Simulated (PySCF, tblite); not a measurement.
# C4H8BrFSi: geometry, infrared bands and NMR shifts

Aim: predict the infrared bands and NMR shifts of C4H8BrFSi (`C/C(=C\Br)[SiH2]CF`).

The runs use tblite 0.8.0 and PySCF 2.14.0, with density-fitted response routines of our own; the level of theory stands in each step. All values are computed, except where a source is named. Atoms are numbered from 0 throughout.

## Step 1: Starting geometry

15 atoms, charge 0, multiplicity 1; geometry from: force field or distance geometry start.

Bonds of the start (Å): C0–C1 1.52, C1–C2 1.34, C2–Br3 1.84, C1–Si4 1.88, Si4–C5 1.85, C5–F6 1.36, C0–H7 1.09, C0–H8 1.10, C0–H9 1.08, C2–H10 1.09, Si4–H11 1.49, Si4–H12 1.49, C5–H13 1.08, C5–H14 1.09.

## Step 2: Optimising the geometry with GFN2-xTB

Job settings and geometry (Å):

```
{"job": {"kind": "relax", "xc": "GFN2-xTB", "basis": "xTB"}, "charge": 0, "multiplicity": 1}
C      1.060700    -0.810900     1.291000
C      0.817500     0.354500     0.345100
C      1.790100     1.075000    -0.240700
Br     3.616100     0.852700    -0.104400
Si    -0.995800     0.759100     0.066200
C     -1.991600    -0.708000    -0.465000
F     -1.980500    -1.639900     0.525500
H      0.687300    -1.736300     0.857300
H      0.546900    -0.648700     2.249400
H      2.104500    -0.965700     1.530500
H      1.550200     1.908600    -0.906700
H     -1.056400     1.803000    -0.997200
H     -1.545800     1.376200     1.307100
H     -3.025200    -0.443000    -0.659800
H     -1.582500    -1.168800    -1.359700
```

Launch:

```console
> OMP_NUM_THREADS=1 python probes_run.py task.json out
```

One launch serves the whole session: the jobs run in the order shown.

Output:

```text
step      E/eV     max force
  0    -629.76156    2.349
  1    -629.87631    0.984
  2    -629.90771    0.567
  3    -629.91762    0.283
  4    -629.92482    0.222
  5    -629.93194    0.158
  6    -629.93372    0.108
  7    -629.93498    0.091
  8    -629.93617    0.087
  9    -629.93792    0.150
 10    -629.93951    0.160
 11    -629.94074    0.125
 12    -629.94162    0.085
 13    -629.94233    0.063
 14    -629.94284    0.053
 15    -629.94318    0.039
 16    -629.94341    0.032
 17    -629.94360    0.043
 18    -629.94376    0.052
 19    -629.94389    0.043
 20    -629.94400    0.035
 21    -629.94411    0.035
 22    -629.94421    0.027
 23    -629.94429    0.030
 24    -629.94436    0.024
 25    -629.94441    0.023
 26    -629.94446    0.023
 27    -629.94451    0.019
 28    -629.94456    0.020
 29    -629.94462    0.028
 30    -629.94470    0.028
 31    -629.94477    0.023
 32    -629.94483    0.022
 33    -629.94489    0.023
 34    -629.94495    0.021
 35    -629.94500    0.018
 36    -629.94506    0.017
 37    -629.94510    0.017
 38    -629.94515    0.021
 39    -629.94519    0.019
 40    -629.94524    0.020
 41    -629.94528    0.017
 42    -629.94531    0.015
 43    -629.94534    0.014
 44    -629.94537    0.014
 45    -629.94539    0.015
 46    -629.94542    0.015
 47    -629.94546    0.021
 48    -629.94550    0.020
 49    -629.94555    0.017
 50    -629.94559    0.020
 51    -629.94564    0.021
 52    -629.94571    0.026
 53    -629.94576    0.024
 54    -629.94580    0.013
 55    -629.94583    0.018
 56    -629.94586    0.020
 57    -629.94590    0.020
 58    -629.94594    0.019
 59    -629.94597    0.015
 60    -629.94599    0.014
 61    -629.94603    0.019
 62    -629.94609    0.025
 63    -629.94618    0.033
 64    -629.94629    0.037
 65    -629.94639    0.036
 66    -629.94646    0.031
 67    -629.94652    0.023
 68    -629.94657    0.017
 69    -629.94660    0.017
 70    -629.94664    0.015
 71    -629.94668    0.021
 72    -629.94675    0.021
 73    -629.94683    0.022
 74    -629.94692    0.026
 75    -629.94699    0.022
 76    -629.94707    0.022
 77    -629.94714    0.023
 78    -629.94720    0.018
 79    -629.94726    0.021
 80    -629.94731    0.024
 81    -629.94738    0.024
 82    -629.94746    0.024
 83    -629.94756    0.020
 84    -629.94765    0.019
 85    -629.94779    0.028
 86    -629.94792    0.030
 87    -629.94808    0.022
 88    -629.94818    0.018
 89    -629.94821    0.032
 90    -629.94825    0.013
 91    -629.94828    0.011
 92    -629.94834    0.012
 93    -629.94837    0.012
 94    -629.94839    0.012
 95    -629.94841    0.012
 96    -629.94844    0.013
 97    -629.94847    0.014
 98    -629.94851    0.017
 99    -629.94854    0.020
100    -629.94857    0.021
101    -629.94863    0.021
102    -629.94872    0.027
103    -629.94883    0.025
104    -629.94889    0.021
105    -629.94893    0.017
106    -629.94899    0.020
107    -629.94909    0.030
108    -629.94925    0.037
109    -629.94942    0.036
110    -629.94957    0.033
111    -629.94972    0.030
112    -629.94984    0.023
113    -629.94996    0.019
114    -629.95001    0.019
115    -629.95002    0.012
116    -629.95003    0.014
117    -629.95004    0.005
```

Step by step: (not every step is listed)

```
step  energy from step 0 (eV)  largest force (eV/Å)
   0                   0.0000                2.3489
   1                  -0.1147                0.9840
   2                  -0.1461                0.5670
   3                  -0.1561                0.2830
   4                  -0.1633                0.2221
   5                  -0.1704                0.1581
   6                  -0.1722                0.1078
   7                  -0.1734                0.0911
   8                  -0.1746                0.0872
  18                  -0.1822                0.0517
  28                  -0.1830                0.0201
  38                  -0.1836                0.0209
  48                  -0.1839                0.0205
  58                  -0.1844                0.0188
  68                  -0.1850                0.0173
  78                  -0.1856                0.0180
  88                  -0.1866                0.0180
  98                  -0.1870                0.0173
 108                  -0.1877                0.0372
 112                  -0.1883                0.0233
 113                  -0.1884                0.0193
 114                  -0.1884                0.0187
 115                  -0.1885                0.0121
 116                  -0.1885                0.0141
 117                  -0.1885                0.0047
```

Close pairs (by a distance rule), those that changed most:

```
   bond  before (Å)  after (Å)  change (Å)
 Si4–C5       1.851      1.923      +0.072
 C2–Br3       1.845      1.905      +0.060
Si4–H12       1.491      1.463      -0.028
Si4–H11       1.491      1.464      -0.027
  C0–C1       1.521      1.494      -0.026
  C5–F6       1.360      1.381      +0.021
  C1–C2       1.345      1.325      -0.020
 C2–H10       1.094      1.077      -0.016
```

The end geometry stands in the next job.

## Step 3: Infrared spectrum with GFN2-xTB

Job settings and geometry (Å):

```
{"job": {"kind": "ir", "xc": "GFN2-xTB", "basis": "xTB"}, "charge": 0, "multiplicity": 1}
C      1.082880    -0.714236     1.395787
C      0.793520     0.358557     0.396548
C      1.726805     0.986567    -0.303978
Br     3.597302     0.647214    -0.183572
Si    -1.025128     0.829103     0.150336
C     -1.940909    -0.688779    -0.594106
F     -1.929493    -1.742730     0.298682
H      0.456513    -1.584594     1.208678
H      0.849505    -0.354065     2.397665
H      2.127327    -1.018715     1.370824
H      1.513634     1.765004    -1.017645
H     -1.157165     1.922319    -0.814853
H     -1.629410     1.137150     1.447083
H     -2.991858    -0.474608    -0.800668
H     -1.477936    -1.060197    -1.512281
```

Output:

```text
mode    cm-1     km/mol
  1      23.8      2.28
  2      64.3      4.46
  3      88.6      0.39
  4     100.4      0.91
  5     169.5      1.55
  6     179.1      2.14
  7     222.3      0.56
  8     265.7      9.25
  9     339.3      3.15
 10     421.4      9.35
 11     486.9     86.71
 12     579.5      6.12
 13     646.7     25.13
 14     662.2     77.67
 15     697.2     32.02
 16     727.2     31.37
 17     741.8    184.73
 18     767.7      1.62
 19     786.6    339.98
 20    1009.3     47.76
 21    1027.5     41.40
 22    1037.1      2.96
 23    1135.6      6.48
 24    1202.6     22.36
 25    1259.8     96.22
 26    1274.3      4.68
 27    1405.9     22.02
 28    1443.6      2.38
 29    1465.9      3.50
 30    1473.6      1.32
 31    1634.7    132.61
 32    2264.4    246.38
 33    2273.1    286.75
 34    2951.2     36.38
 35    2964.3     26.41
 36    3002.8      9.97
 37    3029.6     18.17
 38    3031.5     17.21
 39    3086.1     15.30
```

The strongest bands and the atoms that carry them (share of the mass-weighted mode):

```
cm⁻¹  km/mol                                  atoms
 487    86.7           H11 33 %, Si4 27 %, H12 24 %
 662    77.7            C2 32 %, H12 26 %, H11 18 %
 742   184.7           H11 43 %, H12 32 %, Si4 15 %
 787   340.0  H13 18 %, Si4 18 %, C5 14 %, H12 14 %
1260    96.2                      H10 71 %, C1 17 %
1635   132.6                       C1 56 %, C2 39 %
2264   246.4                               H11 96 %
2273   286.8                               H12 96 %
```

## Step 4: Shielding tensors: PBE0/pcSseg-1

Settings changed since step 3:

```diff
@@ -1,2 +1,2 @@
-{"job": {"kind": "ir", "xc": "GFN2-xTB", "basis": "xTB"}, "charge": 0, "multiplicity": 1}
+{"job": {"kind": "nmr", "xc": "PBE0", "basis": "pcSseg-1"}, "charge": 0, "multiplicity": 1}
 C      1.082880    -0.714236     1.395787
```

Method: GIAO PBE0/pcSseg-1 NMR shielding, non-relativistic, gas phase.

Output:

```text
coarse grid: 59544 points
cycle   1  E = -3119.6238221126  dE = -6.265e-01  |g| = 8.414e-01  |ddm| = 3.559e+00
cycle   2  E = -3119.5880850413  dE =  3.574e-02  |g| = 7.762e-01  |ddm| = 9.012e-01
cycle   3  E = -3119.6692875905  dE = -8.120e-02  |g| = 2.467e-01  |ddm| = 7.115e-01
cycle   4  E = -3119.6804087797  dE = -1.112e-02  |g| = 6.516e-02  |ddm| = 2.201e-01
cycle   5  E = -3119.6812602443  dE = -8.515e-04  |g| = 2.215e-02  |ddm| = 6.355e-02
cycle   6  E = -3119.6813639444  dE = -1.037e-04  |g| = 3.776e-03  |ddm| = 1.755e-02
cycle   7  E = -3119.6813668174  dE = -2.873e-06  |g| = 1.045e-03  |ddm| = 4.382e-03
final grid: 124416 points
cycle   8  E = -3119.6813633635  dE =  7.571e-08  |g| = 1.243e-03  |ddm| = 2.462e-03
cycle   9  E = -3119.6813631079  dE =  2.556e-07  |g| = 1.597e-03  |ddm| = 2.644e-03
cycle  10  E = -3119.6813637383  dE = -6.304e-07  |g| = 2.184e-04  |ddm| = 1.530e-03
cycle  11  E = -3119.6813637497  dE = -1.144e-08  |g| = 2.061e-05  |ddm| = 1.737e-04
cycle  12  E = -3119.6813637498  dE = -9.004e-11  |g| = 1.002e-05  |ddm| = 3.047e-05
converged SCF energy = -3119.6813637498

GIAO shielding tensors (ppm)
atom      isotropic    diamagn.    paramagn.     s11        s22        s33       span
  0 C      164.826     245.908     -81.083    149.642    162.893    181.943     32.301
  1 C       38.951     262.233    -223.282    -69.442     19.133    167.161    236.603
  2 C       49.879     249.782    -199.903    -44.853     87.217    107.273    152.127
  3 Br    2099.756    3122.272   -1022.516   1413.488   2148.110   2737.668   1324.180
  4 Si     392.571     881.207    -488.636    364.966    388.089    424.658     59.692
  5 C      105.827     247.577    -141.750     58.325     84.187    174.970    116.646
  6 F      472.039     473.829      -1.791    411.138    488.594    516.384    105.245
  7 H       29.444      29.947      -0.503     23.784     28.984     35.563     11.778
  8 H       29.852      28.374       1.478     26.023     27.361     36.173     10.150
  9 H       28.783      29.257      -0.474     22.637     30.514     33.199     10.562
 10 H       25.247      30.717      -5.470     18.844     26.523     30.376     11.532
 11 H       27.603      29.960      -2.357     23.977     26.709     32.122      8.145
 12 H       27.102      29.118      -2.016     24.180     25.163     31.963      7.783
 13 H       26.639      27.985      -1.346     22.129     26.596     31.192      9.063
 14 H       26.665      30.134      -3.469     22.635     26.571     30.789      8.154
```

Run time: 59 s. Hardware: 1 thread of Arm Neoverse N1, shared host; peak memory 0.79 GiB.

Shifts follow as δ = σ(reference) − σ, with reference shieldings (ppm) from runs at the same level and on the same kind of geometry: ¹H TMS 31.72, ¹³C TMS 186.9, ²⁹Si TMS 349.2, ¹⁹F CFCl3 170.9, ⁷⁹Br HBr 2622. The references are single molecules in the gas phase, so shifts against H2O, NH3, PH3, H3PO4 or CFCl3 are not on the usual liquid scales and can be off by tens of ppm. Atoms listed in one row are averaged.

```
     atoms                                environment  σ (ppm)  δ (ppm)  δ scaled to CDCl3
        C1            fully substituted alkene carbon     39.0    148.0              142.5
        C2                                  alkene CH     49.9    137.0              117.0
        C5                 sp3 CH2 bonded to F and Si    105.8     81.1               77.2
        C0                      allylic methyl carbon    164.8     22.1               19.7
       H10                   hydrogen on an alkene CH    25.25     6.47               6.20
  H13, H14  hydrogen on an sp3 CH2 bonded to F and Si    26.65     5.07               4.88
  H11, H12        hydrogen on a silicon bonded to 2 C    27.35     4.36                  –
H7, H8, H9       hydrogen on an allylic methyl carbon    29.36     2.36               2.33
       Br3                        bromine bonded to C     2100      522                  –
       Si4                 silicon bonded to 2 C, 2 H    392.6    -43.4                  –
        F6                  fluorine on an sp3 carbon    472.0   -301.1                  –
```

The scaled column applies a straight-line fit of computed shieldings to shifts measured in CDCl3, with any fitted terms for Cl, Br or S neighbours, and one for carbons that bear F (root-mean-square error 0.16 ppm for H, 1.9 ppm for C).

Charges from the same density, by scheme (e):

```
atoms  Mulliken    IAO  Hirshfeld  ESP fit
   C0     -0.17  -0.43      -0.12    -0.35
   C1     -0.51  -0.25      -0.09     0.25
   C2     -0.06  -0.22      -0.05    -0.51
  Br3     -0.13  -0.01      -0.02    -0.01
  Si4      0.70   0.76       0.35     0.29
   C5     -0.14  -0.24      -0.06    -0.04
   F6     -0.34  -0.33      -0.12    -0.23
```

Mayer bond orders: C0–C1 1.06, C1–C2 1.84, C2–Br3 1.04, C1–Si4 0.85, Si4–C5 0.90, C5–F6 0.83.

## Step 5: Results

```
                                                              quantity                         value
                             strongest single infrared mode (GFN2-xTB)          787 cm⁻¹, 340 km/mol
                                          zero-point energy (GFN2-xTB)                 65.7 kcal/mol
                                ¹³C shifts against TMS (PBE0/pcSseg-1)  148.0, 137.0, 81.1, 22.1 ppm
¹H shifts against TMS (PBE0/pcSseg-1, means over atoms taken as alike)    6.47, 5.07, 4.36, 2.36 ppm
                               ⁷⁹Br shifts against HBr (PBE0/pcSseg-1)                       522 ppm
                               ²⁹Si shifts against TMS (PBE0/pcSseg-1)                     -43.4 ppm
                              ¹⁹F shifts against CFCl3 (PBE0/pcSseg-1)                    -301.1 ppm
```

What this shows: The optimisation took 117 steps and gained 0.188 eV; among the close pairs (by a distance rule), Si4–C5 changed most, from 1.851 to 1.923 Å. All 39 modes are real, so the xTB geometry is a minimum. The strongest single mode, at 787 cm⁻¹, has its largest shares on H13, Si4, C5 and H12 (the list is cut at 4 atoms). Unscaled tight-binding wavenumbers are off by several per cent, some by more. Its intensities can rank the bands wrongly. C2 stands next to heavy halogen, whose spin-orbit shielding this run leaves out, so the computed shift lies too far downfield, most of all for carbon beside Br or I. The most deshielded hydrogen is H10 (hydrogen on an alkene CH), at 6.47 ppm: olefinic region. At PBE0/pcSseg-1: The largest span, 1324 ppm, is at Br3, where the paramagnetic term is -1023 ppm. Spin-orbit coupling is left out, which matters for shieldings and couplings at and beside the heavy atoms.
